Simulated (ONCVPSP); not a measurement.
**Germanium: generating and testing an ONCV potential**

Do these settings give a usable potential? It is generated, then checked for transferability, scattering, ghosts and hardness.

The numbers are computed with ONCVPSP 4.0.1.1 (patched build) (PBE, scalar-relativistic, spin-unpolarised reference atom).

### Step 1. The design

Typed settings, in words:

| Property | Result |
| --- | --- |
| element | germanium (Ge, Z = 32) |
| type | optimised norm-conserving Vanderbilt (ONCV) |
| frozen core | [Ar] 3d10 |
| valence charge | 4 |
| reference configuration | 4s1 4p3 |
| partial waves | 4s: rc 1.50 bohr, ncon 5, nbas 9, qcut 5.2 1/bohr, local; 4p: rc 2.05 bohr, ncon 4, nbas 8, qcut 4.4 1/bohr, 2 projectors, debl 3.9 Ha; d scattering state at 0.39 Ha: rc 2.05 bohr, ncon 3, nbas 7, qcut 4.3 1/bohr, 2 projectors, debl 2.1 Ha |
| local potential | the s channel |
| core correction | not asked for |

### Step 2. Generation

Contents of Ge.dat:

```
# ATOM AND REFERENCE CONFIGURATION
# atsym  z   nc   nv     iexc    psfile
  Ge 32.00    6    2        4      upf
#
#   n    l    f
    1    0    2.00
    2    0    2.00
    2    1    6.00
    3    0    2.00
    3    1    6.00
    3    2   10.00
    4    0    1.00
    4    1    3.00
#
# PSEUDOPOTENTIAL AND OPTIMIZATION
# lmax
    2
#
#   l,   rc,      ep,       ncon, nbas, qcut
    0    1.50    0.00    5    9    5.20
    1    2.05    0.00    4    8    4.40
    2    2.05    0.39    3    7    4.30
#
# LOCAL POTENTIAL
# lloc, lpopt,  rc(5),   dvloc0
    0    5    1.50    0.00
#
# VANDERBILT-KLEINMAN-BYLANDER PROJECTORs
# l, nproj, debl
    0    0    0.70
    1    2    3.90
    2    2    2.10
#
# MODEL CORE CHARGE
# icmod, fcfact, rcfact
    0    0.00    0.00
#
# LOG DERIVATIVE ANALYSIS
# epsh1, epsh2, depsh
   -2.00    5.00    0.02
#
# OUTPUT GRID
# rlmax, drl
    6.00    0.01
#
# TEST CONFIGURATIONS
# ncnf
    4
# nvcnf
#   n    l    f
    2
    4    0    2.00
    4    1    2.00
#
    2
    4    0    2.00
    4    1    1.00
#
    2
    4    0    2.00
    4    1    0.00
#
    2
    4    0    2.00
    4    1    1.50
#
```

On the command line:

```sh
$ oncvpsp.x < Ge.dat > Ge.out
```

The output, Ge.out (without the consistency checks and plot data):

```text
ONCVPSP  (Optimized Norm-Conservinng Vanderbilt PSeudopotential)
scalar-relativistic version 4.0.1.1, modified

#   n    l    f        energy (Ha)
    1    0    2.00    -4.0288232E+02
    2    0    2.00    -5.0476390E+01
    2    1    6.00    -4.4115725E+01
    3    0    2.00    -6.2578297E+00
    3    1    6.00    -4.3146900E+00
    3    2   10.00    -1.1410469E+00
    4    0    1.00    -4.6624101E-01
    4    1    3.00    -1.6843102E-01

Reference configufation results
  iterations    26
  all-electron total energy (Ha)   -2.09854017D+03

Begin loop to  construct optimized pseudo wave functions
and semi-local pseudopoentials for all angular momenta

Calculating optimized projector #   1

 for l=   0

    Fraction of norm inside rc  0.229979
    Optimizing pswf for qcut=   5.19 a_B^-1,  ecut=  13.45 Ha
    Residual kinetic energy error=  1.36D-03 Ha

    Energy error per electron        Cutoff
         Ha          eV             Ha
         0.01000     0.27211        5.74
         0.00100     0.02721       25.30
         0.00010     0.00272       92.82
         0.00001     0.00027      106.73

   Wellstate for l =  1  n =  7
     eigenvalue =   3.7316
     asymptotic potential =   4.2316
     half-point radius =  4.0653

Calculating optimized projector #   1

 for l=   1

    Fraction of norm inside rc  0.290165
    Optimizing pswf for qcut=   4.39 a_B^-1,  ecut=   9.65 Ha
    Residual kinetic energy error=  8.08D-05 Ha

    Energy error per electron        Cutoff
         Ha          eV             Ha
         0.01000     0.27211        1.92
         0.00100     0.02721        6.27
         0.00010     0.00272        9.42
         0.00001     0.00027       38.33

Calculating optimized projector #   2

 for l=   1

    Fraction of norm inside rc  0.107723
    Optimizing pswf for qcut=   4.39 a_B^-1,  ecut=   9.65 Ha
    Residual kinetic energy error=  5.80D-03 Ha

    Energy error per electron        Cutoff
         Ha          eV             Ha
         0.01000     0.27211        8.92
         0.00100     0.02721       16.61
         0.00010     0.00272       53.99
         0.00001     0.00027       64.05

   Wellstate for l =  2  n =  4
     eigenvalue =   0.3900
     asymptotic potential =   0.8900
     half-point radius =  3.8473

   Wellstate for l =  2  n =  6
     eigenvalue =   2.4900
     asymptotic potential =   2.9900
     half-point radius =  4.2292

Calculating optimized projector #   1

 for l=   2

    Fraction of norm inside rc  0.178695
    Optimizing pswf for qcut=   4.29 a_B^-1,  ecut=   9.20 Ha
    Residual kinetic energy error=  6.00D-04 Ha

    Energy error per electron        Cutoff
         Ha          eV             Ha
         0.01000     0.27211        2.99
         0.00100     0.02721        8.08
         0.00010     0.00272       41.42
         0.00001     0.00027       77.93

Calculating optimized projector #   2

 for l=   2

    Fraction of norm inside rc  0.167057
    Optimizing pswf for qcut=   4.29 a_B^-1,  ecut=   9.20 Ha
    Residual kinetic energy error=  3.64D-02 Ha

    Energy error per electron        Cutoff
         Ha          eV             Ha
         0.01000     0.27211       24.68
         0.00100     0.02721       63.33

Construct Vanderbilt / Kleinmman-Bylander projectors

B matrix Hermiticity error, ll=   1
   1   2    1.3597E-04

  Orthonormal projector coefficients -8.3123E+00  1.6473E+00

B matrix Hermiticity error, ll=   2
   1   2   -9.5814E-05

  Orthonormal projector coefficients -1.2816E+01  1.6926E+00

Pseudoatom total energy   -3.482959

Diagnostic tests using Vanderbilt-Kleinman-Bylander pseudopotentials
  1 or more projectors used as specified by nproj input data

   l    rcore       rmatch      e in        delta e   norm test  slope test

   0   1.5022667   1.5478788  -0.4662410  -0.0000016   1.0000016   0.9999920

   1   2.0504163   2.1126714  -0.1684310  -0.0000002   1.0000055   0.9999830
   1   2.0504163   2.1126714   3.7315690   0.0000746   1.0000007   1.0000007

   2   2.0504163   2.1126714   0.3900000  -0.0003038   1.0002183   1.0002183
   2   2.0504163   2.1126714   2.4900000   0.0003743   1.0014115   1.0014115

 Testing for bound ghosts
   n   l    E NL Schr. Eq   E Basis Diag.   E Cutoff

   2   1       -0.168431       -0.158624     71.55

 Testing for highly-localized positive-energy ghosts
       l    <radius>/rc     E Basis Diag.   E Cutoff

       2        0.538596        2.317378     60.73  WARNING - GHOST(+)

Test configuration 0

   n   l     f        eae           eps        diff
   1   0  2.0000 -402.88231889
   2   0  2.0000  -50.47638987
   2   1  6.0000  -44.11572528
   3   0  2.0000   -6.25782971
   3   1  6.0000   -4.31469004
   3   2 10.0000   -1.14104686
   4   0  1.0000   -0.46624101   -0.46624258   -1.57D-06
   4   1  3.0000   -0.16843102   -0.16843118   -1.56D-07

    Total energies and differences
      AE_ref= -2.09854017D+03  AE_tst= -2.09854017D+03  dif=  0.00D+00
      PS_ref= -3.48295858D+00  PS_tst= -3.48295858D+00  dif= -9.33D-15
      PSP excitation error=  9.33D-15

Test configuration 1

   n   l     f        eae           eps        diff
   1   0  2.0000 -402.81570560
   2   0  2.0000  -50.41248757
   2   1  6.0000  -44.05181077
   3   0  2.0000   -6.19192659
   3   1  6.0000   -4.24897334
   3   2 10.0000   -1.07715362
   4   0  2.0000   -0.43112376   -0.43180396   -6.80D-04
   4   1  2.0000   -0.14315416   -0.14300006    1.54D-04

    Total energies and differences
      AE_ref= -2.09854017D+03  AE_tst= -2.09883316D+03  dif= -2.93D-01
      PS_ref= -3.48295858D+00  PS_tst= -3.77641691D+00  dif= -2.93D-01
      PSP excitation error=  4.75D-04

Test configuration 2

   n   l     f        eae           eps        diff
   1   0  2.0000 -403.15060002
   2   0  2.0000  -50.74465659
   2   1  6.0000  -44.38432619
   3   0  2.0000   -6.52362329
   3   1  6.0000   -4.58069972
   3   2 10.0000   -1.40818962
   4   0  2.0000   -0.72980429   -0.73125672   -1.45D-03
   4   1  1.0000   -0.41315242   -0.41335606   -2.04D-04

    Total energies and differences
      AE_ref= -2.09854017D+03  AE_tst= -2.09855959D+03  dif= -1.94D-02
      PS_ref= -3.48295858D+00  PS_tst= -3.50282373D+00  dif= -1.99D-02
      PSP excitation error=  4.52D-04

Test configuration 3

   n   l     f        eae           eps        diff
   1   0  2.0000 -403.55957955
   2   0  2.0000  -51.14734444
   2   1  6.0000  -44.78776752
   3   0  2.0000   -6.92516083
   3   1  6.0000   -4.98220147
   3   2 10.0000   -1.80786425
   4   0  2.0000   -1.07491036   -1.07675934   -1.85D-03

    Total energies and differences
      AE_ref= -2.09854017D+03  AE_tst= -2.09799220D+03  dif=  5.48D-01
      PS_ref= -3.48295858D+00  PS_tst= -2.93511612D+00  dif=  5.48D-01
      PSP excitation error=  1.27D-04

Test configuration 4

   n   l     f        eae           eps        diff
   1   0  2.0000 -402.97252862
   2   0  2.0000  -50.56834206
   2   1  6.0000  -44.20779277
   3   0  2.0000   -6.34761581
   3   1  6.0000   -4.40468137
   3   2 10.0000   -1.23263510
   4   0  2.0000   -0.57328375   -0.57426251   -9.79D-04
   4   1  1.5000   -0.27134665   -0.27131358    3.31D-05

    Total energies and differences
      AE_ref= -2.09854017D+03  AE_tst= -2.09873018D+03  dif= -1.90D-01
      PS_ref= -3.48295858D+00  PS_tst= -3.67348503D+00  dif= -1.91D-01
      PSP excitation error=  5.15D-04
```

Wall time 2.3 s (1 thread of AMD EPYC 9R45, shared host).

All-electron and pseudo partial waves u(r) = r·R(r), from the program's wave files:

| r (bohr) | 4p AE | 4p PS |
| --- | --- | --- |
| 0.103 | 0.1543 | 0.0031 |
| 0.205 | 0.0376 | 0.0123 |
| 0.308 | -0.1459 | 0.0275 |
| 0.410 | -0.2448 | 0.0484 |
| 0.513 | -0.2508 | 0.0755 |
| 0.615 | -0.1937 | 0.1084 |
| 0.718 | -0.1023 | 0.1474 |
| 0.820 | 0.0009 | 0.1910 |
| 0.923 | 0.1055 | 0.2389 |
| 1.025 | 0.2026 | 0.2887 |
| 1.128 | 0.2907 | 0.3400 |
| 1.230 | 0.3668 | 0.3904 |
| 1.332 | 0.4317 | 0.4395 |
| 1.435 | 0.4862 | 0.4861 |
| 1.538 | 0.5306 | 0.5281 |
| 1.640 | 0.5656 | 0.5635 |
| 1.743 | 0.5927 | 0.5917 |
| 1.845 | 0.6124 | 0.6121 |
| 1.948 | 0.6258 | 0.6258 |
| 2.050 | 0.6335 | 0.6335 |
| 2.153 | 0.6364 | 0.6364 |
| 2.255 | 0.6351 | 0.6351 |
| 2.358 | 0.6301 | 0.6301 |
| 2.460 | 0.6223 | 0.6223 |
| 2.562 | 0.6119 | 0.6119 |
| 2.665 | 0.5993 | 0.5993 |

### Step 3. The configuration tests of the same run

Excitation and ionisation energies from 4s1 4p3, with the error of the potential.

```csv
valence configuration,charge,ΔE all-electron (eV),error AE − PS (meV)
4s2 4p2,0,-7.972,+13
4s2 4p1,+1,-0.528,+12
4s2 4p0,+2,14.911,+3.5
4s2 4p1.5,+0.5,-5.170,+14
```

### Step 4. Does it scatter like the atom?

Taken from the files of the generation run. The phase is arctan(r·R′/R) of the radial function R, unwrapped, with energies in Ha. A pole is an energy at which the radial function vanishes at the test radius. The pseudo phase is shifted by a multiple of π to meet the all-electron one at the reference energy. Levels narrower than the energy grid can be missing from the poles. The last column is the largest difference on the grid between −0.5 and +0.5 Ha.

```tsv
channel	radius (bohr)	reference (Ha)	poles AE	poles PS	window around the reference with phases within 0.05 rad (Ha)	largest difference near zero (rad)
s	1.52	-0.47	3.80	3.04	below 3.0	0.009
p	2.08	-0.17	1.49	1.47	the whole range	0.001
d	2.08	0.39	-1.10, 2.75	2.15, 2.78	-0.5 to 2.1	0.038
```

Phases (rad) along the scan:

| E (Ha) | d AE | d PS | p AE | p PS |
| --- | --- | --- | --- | --- |
| -1.98 | 1.242 | -1.856 | 1.187 | 1.184 |
| -1.62 | 1.171 | -1.887 | 1.109 | 1.106 |
| -1.26 | 0.702 | -1.928 | 0.977 | 0.974 |
| -0.90 | -1.863 | -1.988 | 0.713 | 0.710 |
| -0.54 | -2.029 | -2.082 | 0.118 | 0.116 |
| -0.18 | -2.224 | -2.251 | -0.696 | -0.696 |
| 0.18 | -2.599 | -2.606 | -1.138 | -1.138 |
| 0.54 | -3.328 | -3.333 | -1.341 | -1.342 |
| 0.90 | -3.998 | -4.022 | -1.455 | -1.457 |
| 1.26 | -4.322 | -4.349 | -1.532 | -1.534 |
| 1.62 | -4.484 | -4.510 | -1.592 | -1.595 |
| 1.98 | -4.582 | -4.609 | -1.648 | -1.651 |
| 2.34 | -4.651 | -7.788 | -1.707 | -1.710 |
| 2.70 | -4.705 | -7.845 | -1.782 | -1.785 |
| 3.06 | -4.755 | -7.884 | -1.895 | -1.898 |
| 3.42 | -4.807 | -7.918 | -2.114 | -2.116 |
| 3.78 | -4.869 | -7.949 | -2.688 | -2.688 |
| 4.14 | -4.959 | -7.980 | -3.712 | -3.723 |
| 4.50 | -5.125 | -8.013 | -4.207 | -4.223 |
| 4.86 | -5.561 | -8.050 | -4.398 | -4.418 |

### Step 5. Convergence and ghost test

From the same output: the cutoffs (Ha) at which the residual kinetic energy of the hardest occupied pseudo-wave falls to 1 and 0.1 mHa per electron are 25 Ha and 93 Ha.

The program's own ghost test: no bound ghost flagged; GHOST(+) flagged for d at 63.1 eV.

Cutoff (Ha) at which the first wave of each channel reaches a given error (Ha per electron):

| error | s | p | d |
| --- | --- | --- | --- |
| 1.0e-02 | 5.7 | 1.9 | 3.0 |
| 3.2e-03 | 7.4 | 2.8 | 5.6 |
| 1.0e-03 | 25.3 | 6.3 | 8.1 |
| 3.2e-04 | 79.6 | 7.9 | 16.1 |
| 1.0e-04 | 92.8 | 9.4 | 41.4 |
| 3.2e-05 | 100.6 | 16.2 | 52.9 |
| 1.0e-05 | 106.7 | 38.3 | 77.9 |

### Step 6. Results

| quantity | value |
| --- | --- |
| cutoffs for 1 and 0.1 mHa per electron, occupied waves | 25 Ha and 93 Ha |
| bound ghosts | none found |
| GHOST(+) flags | d at 63 eV |
| largest test error (AE − PS) | +14 meV, for 4s2 4p1.5 |
| largest phase difference near zero energy, channels read | 0.038 rad |

In words: By total energies transferability is good: the largest error is 14 meV on 5.2 eV, for 4s2 4p1.5. It counts as of middling hardness, with 25 Ha needed at the looser tolerance. The tighter tolerance needs 93 Ha, and converged work needs a cutoff nearer that. At the looser tolerance the 4s wave is the slowest; 4p needs 6 Ha. It is free of bound ghosts as far as tested. Of the channels read, d scatters worst near zero energy, by up to 0.04 rad (at the energies tabulated). The pseudo curves have a pole with no partner nearby in the atom's: d at 2.15 Ha. At positive energy that is a spurious or a displaced resonance. The program also flags highly localised states, GHOST(+) (d).
